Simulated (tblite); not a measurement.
**GFN1-xTB run of AlSi2NH6Cl2 (SMILES [SiH3][N]([SiH3])[Al]([Cl])[Cl])**

Aim: the energy change on altering one bond length of AlSi2NH6Cl2 at GFN1-xTB, from 2 runs. 

The results are computed with tblite 0.8.0.

3 further runs of the same task are left out: 3 set aside as unsound or not needed.

### Step 1. Starting point

AlSi2NH6Cl2 has 12 atoms, charge 0, and is taken as a singlet. As SMILES, `[SiH3][N]([SiH3])[Al]([Cl])[Cl]`. The shape comes from a force field and isn't a relaxed structure.

Bond lengths: Si1–N2 1.767 Å, N2–Si3 1.765 Å, N2–Al4 1.944 Å, Al4–Cl5 2.188 Å, Al4–Cl6 2.234 Å, Si1–H7 1.513 Å, Si1–H8 1.410 Å, Si1–H9 1.435 Å, Si3–H10 1.454 Å, Si3–H11 1.510 Å, Si3–H12 1.461 Å. Some angles: Si1–N2–Si3 105.1°, Si1–N2–Al4 110.1°, Si3–N2–Al4 105.7°, N2–Al4–Cl5 120.5°, N2–Al4–Cl6 118.2°, Cl5–Al4–Cl6 121.0°, N2–Si1–H7 107.2°, N2–Si1–H8 111.8°, N2–Si1–H9 110.6°, N2–Si3–H10 112.1°.

### Step 2. Energy and gradient at GFN1-xTB

geom.xyz reads:

```xyz
12

Si    -1.333600    -0.680500    -0.643900
N     -0.345100    -0.054700     0.680300
Si     1.178900    -0.939100     0.574700
Al     0.105000     1.808200     0.354800
Cl     1.009900     2.417400    -1.542000
Cl    -0.518100     3.325000     1.871900
H     -2.627100     0.105300    -0.646000
H     -1.627300    -2.049500    -0.476000
H     -0.706200    -0.422500    -1.908500
H      1.841500    -0.738000    -0.704200
H      2.109900    -0.458100     1.661200
H      0.989000    -2.368600     0.811900
```

run.py reads:

```python
"""GFN1-xTB energy and gradient"""
import json
import numpy as np
from tblite.interface import Calculator
from tblite.interface import symbols_to_numbers

symbols = list(map(str, np.loadtxt("geom.xyz", skiprows=2, usecols=0, dtype=str, ndmin=1)))
numbers = np.array(symbols_to_numbers(symbols))
positions = np.loadtxt("geom.xyz", skiprows=2, usecols=(1, 2, 3), ndmin=2) / 0.52917721

xtb = Calculator("GFN1-xTB", numbers, positions, charge=0, uhf=0)
sp = xtb.singlepoint()

print(f"Energy: {sp.get('energy'):.8f} Eh")
eps = np.atleast_2d(sp.get("orbital-energies")) * 27.211386
occ = np.atleast_2d(sp.get("orbital-occupations"))
filled = occ.sum(axis=0) if eps.shape[0] == 1 else occ[0]
homo = np.nonzero(filled > 0.5)[0].max()
print("  MO   occupation   energy/eV")
for i in range(max(0, homo - 4), min(eps.shape[1], homo + 5)):
    print(f"{i + 1:4d} {filled[i]:10.4f} {eps[0, i]:12.4f}")
mu = sp.get("dipole") * 2.541746
print(f"|mu|: {np.linalg.norm(mu):.4f} D, components " + " ".join(f"{c:.4f}" for c in mu))
q = sp.get("charges")
g = sp.get("gradient")
print("atom     charge      dE/dx        dE/dy        dE/dz   (Eh/bohr)")
for i, s in enumerate(symbols):
    print(f"{s:<2}{i + 1:<3} {q[i]:9.4f} {g[i, 0]:12.7f} {g[i, 1]:12.7f} {g[i, 2]:12.7f}")
print(f"gradient norm {np.linalg.norm(g):.6f} Eh/bohr")
out = {k: np.asarray(sp.get(k)).tolist() for k in ("energy", "gradient", "charges", "dipole", "orbital-energies", "orbital-occupations")}
out.update(symbols=symbols, positions=(positions * 0.529177210903).tolist())
json.dump(out, open("results.json", "w"))
```

Run with:

```
$ python run.py
```

Output:

```text
------------------------------------------------------------
  cycle        total energy    energy error   density error
------------------------------------------------------------
      1     -19.98270955244  -2.0065078E+01   4.9751643E-01
      2     -20.12980518246  -1.4709563E-01   2.2725203E-01
      3     -20.13549181297  -5.6866305E-03   1.4314838E-01
      4     -20.14925471361  -1.3762901E-02   2.6139617E-02
      5     -20.15058432136  -1.3296078E-03   8.7796478E-03
      6     -20.15074712793  -1.6280657E-04   3.6067348E-03
      7     -20.15077985080  -3.2722867E-05   6.0064220E-04
      8     -20.15078026123  -4.1043721E-07   3.3412519E-04
      9     -20.15078054260  -2.8136328E-07   3.6735000E-05
     10     -20.15078054513  -2.5359164E-09   8.4366879E-06
------------------------------------------------------------

 total:                                   0.011 sec
Energy: -20.15078055 Eh
  MO   occupation   energy/eV
  14     2.0000     -12.7962
  15     2.0000     -12.6820
  16     2.0000     -12.3102
  17     2.0000     -12.2015
  18     2.0000     -11.6643
  19     0.0000      -8.7475
  20     0.0000      -6.0865
  21     0.0000      -5.3489
  22     0.0000      -5.2262
|mu|: 2.6027 D, components 0.3021 -2.5449 -0.4543
atom     charge      dE/dx        dE/dy        dE/dz   (Eh/bohr)
Si1      0.3372    0.0144166   -0.0304912   -0.0098036
N 2     -0.3969   -0.0095816   -0.0050447    0.0125222
Si3      0.3386   -0.0061985   -0.0062692   -0.0174704
Al4      0.4409    0.0056585   -0.0111260   -0.0037852
Cl5     -0.1696    0.0104158    0.0024372   -0.0242914
Cl6     -0.1706   -0.0107897    0.0235393    0.0245451
H 7     -0.0732   -0.0103160    0.0073810   -0.0002857
H 8     -0.0514    0.0024754    0.0150522   -0.0031383
H 9     -0.0622   -0.0011554    0.0020477    0.0106910
H 10    -0.0618   -0.0041224    0.0024657    0.0013641
H 11    -0.0700    0.0073969    0.0021945    0.0087902
H 12    -0.0610    0.0018004   -0.0021865    0.0008620
gradient norm 0.068790 Eh/bohr
```

Wall time 0.16 s (1 thread of Arm Neoverse V1, shared host).

### Step 3. The distorted shape: the charge distribution at GFN1-xTB

input.xyz reads:

```xyz
12

Si    -1.333600    -0.680500    -0.643900
N     -0.345100    -0.054700     0.680300
Si     1.178900    -0.939100     0.574700
Al     0.105000     1.808200     0.354800
Cl     1.009900     2.417400    -1.542000
Cl    -0.518100     3.325000     1.871900
H     -2.627100     0.105300    -0.646000
H     -1.627300    -2.049500    -0.476000
H     -0.706200    -0.422500    -1.908500
H      1.841500    -0.738000    -0.704200
H      2.109900    -0.458100     1.661200
H      1.008028    -2.225364     0.788132
```

run.py reads:

```python
"""GFN1-xTB solvation energies"""
import json
import numpy as np
from tblite.interface import Calculator
from tblite.interface import symbols_to_numbers

symbols = list(map(str, np.loadtxt("input.xyz", skiprows=2, usecols=0, dtype=str, ndmin=1)))
numbers = np.array(symbols_to_numbers(symbols))
positions = np.loadtxt("input.xyz", skiprows=2, usecols=(1, 2, 3), ndmin=2) / 0.529177210903

def energy(solvent=None):
    xtb = Calculator("GFN1-xTB", numbers, positions, charge=0, uhf=0)
    xtb.set("verbosity", 0)
    if solvent:
        xtb.add("gbsa-solvation", solvent)
    return xtb.singlepoint()

res = energy()
solvents = ["thf", "acetone", "water", "methanol"]
runs = [energy(s) for s in solvents]
print(f"gas phase: E = {res.get('energy'):.8f} Eh, dipole {np.linalg.norm(res.get('dipole')) * 2.541746:.3f} D")
print("solvent          dG(solv)/eV   dipole/D")
for s, x in zip(solvents, runs):
    print(f"{s:<14} {(x.get('energy') - res.get('energy')) * 27.211386:12.4f} {np.linalg.norm(x.get('dipole')) * 2.541746:12.3f}")
out = {k: np.asarray(res.get(k)).tolist() for k in ("energy", "gradient", "charges", "dipole", "orbital-energies", "orbital-occupations")}
out.update(symbols=symbols, positions=(positions * 0.529177210903).tolist(), state_energies=[float(x.get("energy")) for x in runs], state_dipoles=[float(np.linalg.norm(x.get("dipole"))) for x in runs])
json.dump(out, open("results.json", "w"))
```

Run with:

```
$ python run.py
```

Output:

```text
gas phase: E = -20.14255008 Eh, dipole 2.885 D
solvent          dG(solv)/eV   dipole/D
thf                 -0.2822        3.383
acetone             -0.1811        3.356
water               -0.0247        3.556
methanol            -0.1963        3.503
```

It took 0.2 s on 1 thread of Arm Neoverse V1, shared host.

Atomic charges (e):

```tsv
atom	Mulliken
Si1	+0.338
N2	-0.398
Si3	+0.328
Al4	+0.442
Cl5	-0.169
Cl6	-0.170
H7	-0.073
H8	-0.052
H9	-0.062
H10	-0.065
H11	-0.073
H12	-0.047
```

### Step 4. Summary of results

At GFN1-xTB:

| quantity | value |
| --- | --- |
| first shape: total energy | -20.15078 Eh |
| first shape: dipole moment | 2.60 D |
| first shape: HOMO energy | -11.66 eV |
| first shape: LUMO energy | -8.75 eV |
| first shape: HOMO–LUMO gap | 2.92 eV |
| first shape: largest force on an atom | 1.835 eV/Å |
| distorted shape: total energy | -20.14255 Eh |
| distorted shape: dipole moment | 2.88 D |
| distorted shape: HOMO energy | -11.68 eV |
| distorted shape: LUMO energy | -8.75 eV |
| distorted shape: HOMO–LUMO gap | 2.92 eV |
| distorted shape: largest force on an atom | 3.913 eV/Å |
| energy change with the Si3–H12 bond shortened from 1.461 to 1.315 Å | 0.224 eV |

What this shows: With the Si3–H12 bond shortened from 1.461 to 1.315 Å the energy rises by 0.22 eV (5.2 kcal/mol). The first shape isn't relaxed at this level, so the change isn't measured from a minimum. The largest force (first shape) is 1.83 eV/Å: the shape isn't a stationary point for this species at this level. Mulliken charges (distorted shape) run from -0.40 on N2 to +0.44 on Al4.
